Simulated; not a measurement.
# BaTl: from a guess to a relaxed structure, part 2 of 2

Where does this trial cell of BaTl go when cell and atoms are let free?

DFT PBE, scalar-relativistic, plane waves, PAW. Earlier steps stand in the parts before.

### Step 4. Final relaxation

The end of the coarse run is made exact in the group found at a tolerance of 0.06 Å and reduced to its primitive cell.

Contents of input.yaml:

```yaml
crystal:
  lattice:
    - [0.0, 3.6325647379, 3.6325647379]
    - [3.6325647379, 0.0, 3.6325647379]
    - [3.6325647379, 3.6325647379, 0.0]
  atoms:
    - { symbol: Ba, position: [0.5, 0.5, 0.5] }
    - { symbol: Tl, position: [0.0, 0.0, 0.0] }
basis:
  ecutwfc: 420
kpoints:
  mp_grid: { grid: [14, 14, 14] }
hamiltonian:
  xc: pbe
scf:
  occupations: { method: gaussian, width: 0.1 }
output:
  forces: true
  stress: true
  eigenvalues: true
relax:
  adjacent_minimum: "off"
  f_tol: 0.01
  max_steps: 80
  cell: { stress_tol: 0.05 }
```

Started as:

```
> dft run input.yaml --threads 1 --pin off --max-ram 2048MiB --backend cpu --events-out ev --progress --plain --runs-dir out
```

Output, shortened:

```text
Warning: RAYON_NUM_THREADS=1 ignored (pool sized by the plan → 1); use --threads N
[...]
Pseudopotentials: kind: paw
Pseudopotential: Ba, paw, valence charge 10, recommended cutoff 420 eV (normal), Ba.paw
Pseudopotential: Tl, paw, valence charge 13, recommended cutoff 420 eV (normal), Tl.paw
Functional definition: PBE
[...]
Crystal: 2 atoms, lattice volume = 95.867 Å³
Basis set: ecut = 420 eV, 1893 PW (Γ), exchange–correlation on 72×72×72 points (8 copies of the dense FFT grid, shifted against one another)
Bands: 16, of which v1, the nominal top of the filled ones, is band 12 counted from 1 (11 counted from 0)
Symmetry: 48 space group operations
Space group: Fm-3m (ITA 225), of the structure as read, at distance tolerance 4.6e-5 Å
k-points: 104 of 2744
[...]
SCF iter   1: F=—  HF=-17393.936743 eV  |F-HF|=—  |Δ(HF+E_count)|=         —  Δρ=1.48e-3  dr2=5.73e-3  ethr=1.77e-3  ⟨swp⟩=9.3  Hψ=10892  notcnv=0
[...]
  atom   2  Tl     0.00000000    -0.00000000    -0.00000000
[...]
--- Stress (GPa, compression-positive) ---
       -0.038124       0.000000      -0.000000
       -0.000000      -0.038124      -0.000000
        0.000000       0.000000      -0.038124
  P = ⅓ Tr σ = -0.0381 GPa (-0.381 kbar)
--- Band table (eV; the first three rows and the last of 104) ---
  k-point 0: bands = ["-21.9776", "-7.1256", "-7.1256", "-7.1256", "-5.1826", "-5.1826", "-5.1245", "-5.1245", "-5.1245", "-0.3653", "8.4546", "8.4546", "8.4546", "8.6040", "8.6040", "8.6040"]
[...]
--- Relaxed structure (1 steps of the walk, 1 accepted, 1 SCFs on fresh bases) ---
  F+E_penalty+E_count = -17393.93537073 eV   max|allowed force component| = 7.599e-29 eV/Å   (the final SCF, on the basis selected at the relaxed cell)
  cell:  # Å, volume = 95.8672 Å³
    - [0.0, 3.6325647379, 3.6325647379]
    - [3.6325647379, 0.0, 3.6325647379]
    - [3.6325647379, 3.6325647379, 0.0]
  atoms:
    - { symbol: Ba, position: [0.5000000000000001, 0.5000000000000001, 0.5000000000000001] }
    - { symbol: Tl, position: [0.0, 0.0, 0.0] }
```

Wall time 17 s (1 thread of Arm Neoverse V2, shared host); peak memory 0.46 GiB.

The steps of the relaxation:

```
step  energy from step 1 (eV/cell)  largest force component (eV/Å)  pressure (GPa)  volume (Å³)
   1                        0.0000                          0.0000           -0.04        95.87
   2                        0.0000                          0.0000           -0.04        95.87
```

Step 1 is the start. Step 2 repeats the geometry before it on a plane-wave basis chosen anew for that cell, so its energy need not be comparable with the rows above.

Lengths and angles in the start's conventional setting:

|  | before | after | change |
| --- | --- | --- | --- |
| a (Å) | 7.265 | 7.265 | 0.0 % |
| b (Å) | 7.265 | 7.265 | 0.0 % |
| c (Å) | 7.265 | 7.265 | 0.0 % |
| volume (Å³/atom) | 47.93 | 47.93 | 0.0 % |
| shortest distance (Å) | 3.633 | 3.633 | 0.0 % |
| space group (0.01 Å) | Fm-3m | Fm-3m | same |

Forces and stress were held to the start's 48 operations: a distortion of lower symmetry was not tested.

### Step 5. Changing settings: ecutwfc 44.1 Ry

Edit input.yaml of step 4 so:

```diff
@@ -9,3 +9,3 @@
 basis:
-  ecutwfc: 420
+  ecutwfc: "44.1 Ry"
 kpoints:
@@ -18,4 +18,4 @@
   forces: true
+  eigenvalues: true
   stress: true
-  eigenvalues: true
 relax:
```

Started as:

```
> dft run input.yaml --threads 1 --pin off --max-ram 2048MiB --backend cpu --events-out ev --progress --plain --runs-dir out
```

Output, shortened:

```text
Warning: RAYON_NUM_THREADS=1 ignored (pool sized by the plan → 1); use --threads N
[...]
[... 4 set-up lines as earlier in the session ...]
[...]
Crystal: 2 atoms, lattice volume = 95.867 Å³
Basis set: ecut = 600.0110667240353 eV, 3143 PW (Γ), exchange–correlation on 90×90×90 points (8 copies of the dense FFT grid, shifted against one another)
Bands: 16, of which v1, the nominal top of the filled ones, is band 12 counted from 1 (11 counted from 0)
[... 2 set-up lines as earlier in the session ...]
k-points: 104 of 2744
[...]
  atom   2  Tl     0.00000000     0.00000000    -0.00000000
[...]
--- Stress (GPa, compression-positive) ---
       -0.038161       0.000000       0.000000
       -0.000000      -0.038161       0.000000
        0.000000       0.000000      -0.038161
  P = ⅓ Tr σ = -0.0382 GPa (-0.382 kbar)
--- Band table (eV; the first three rows and the last of 104) ---
  k-point 0: bands = ["-21.9778", "-7.1257", "-7.1257", "-7.1257", "-5.1838", "-5.1838", "-5.1257", "-5.1257", "-5.1257", "-0.3650", "8.4545", "8.4545", "8.4545", "8.6039", "8.6039", "8.6039"]
[...]
--- Relaxed structure (1 steps of the walk, 1 accepted, 1 SCFs on fresh bases) ---
  F+E_penalty+E_count = -17393.93693377 eV   max|allowed force component| = 6.995e-29 eV/Å   (the final SCF, on the basis selected at the relaxed cell)
  cell:  # Å, volume = 95.8672 Å³
    - [0.0, 3.6325647379, 3.6325647379]
    - [3.6325647379, 0.0, 3.6325647379]
    - [3.6325647379, 3.6325647379, 0.0]
  atoms:
    - { symbol: Ba, position: [0.5000000000000001, 0.5000000000000001, 0.5000000000000001] }
    - { symbol: Tl, position: [0.0, 0.0, 0.0] }
```

It took 26 s on 1 thread of Arm Neoverse V2, shared host; peak memory 0.58 GiB.

```
    run     ending  energy change  pressure (GPa)  gap (eV)  force (eV/Å)  cycles  time
 step 4  converged              0             0.0      0.00          0.00       -  17 s
variant  converged  -0.8 meV/atom             0.0      0.00          0.00       -  26 s
```

Changing the cutoff moves the energy by -0.8 meV/atom. More plane waves (600.011 against 420 eV) lower the energy, so the reference carries about that much basis error. Cost: 26 s against 17 s.

### Step 6. What came out

What follows sums up all 2 parts. Changes of volume or cell count from the first structure of part 1.

| quantity | value |
| --- | --- |
| symmetry at the end (tolerance 0.05 Å) | space group Fm-3m (No. 225) |
| conventional cell | a = 7.265 Å, b = 7.265 Å, c = 7.265 Å, α = 90.00°, β = 90.00°, γ = 90.00° |
| volume | 47.93 Å³/atom |
| energy over the elements | -0.12 eV/atom |
| gap on the mesh | none (metal) |

**Reading.** The space group Fm-3m (No. 225) is kept, and the volume per atom grows by 70.8 % from the first guess. It lies below the elements, which doesn't yet make it stable: competing phases were not computed in this session. No finished test with a distortion of lower symmetry is shown, so the end may be a saddle point. The runs treat Tl without spin-orbit coupling.
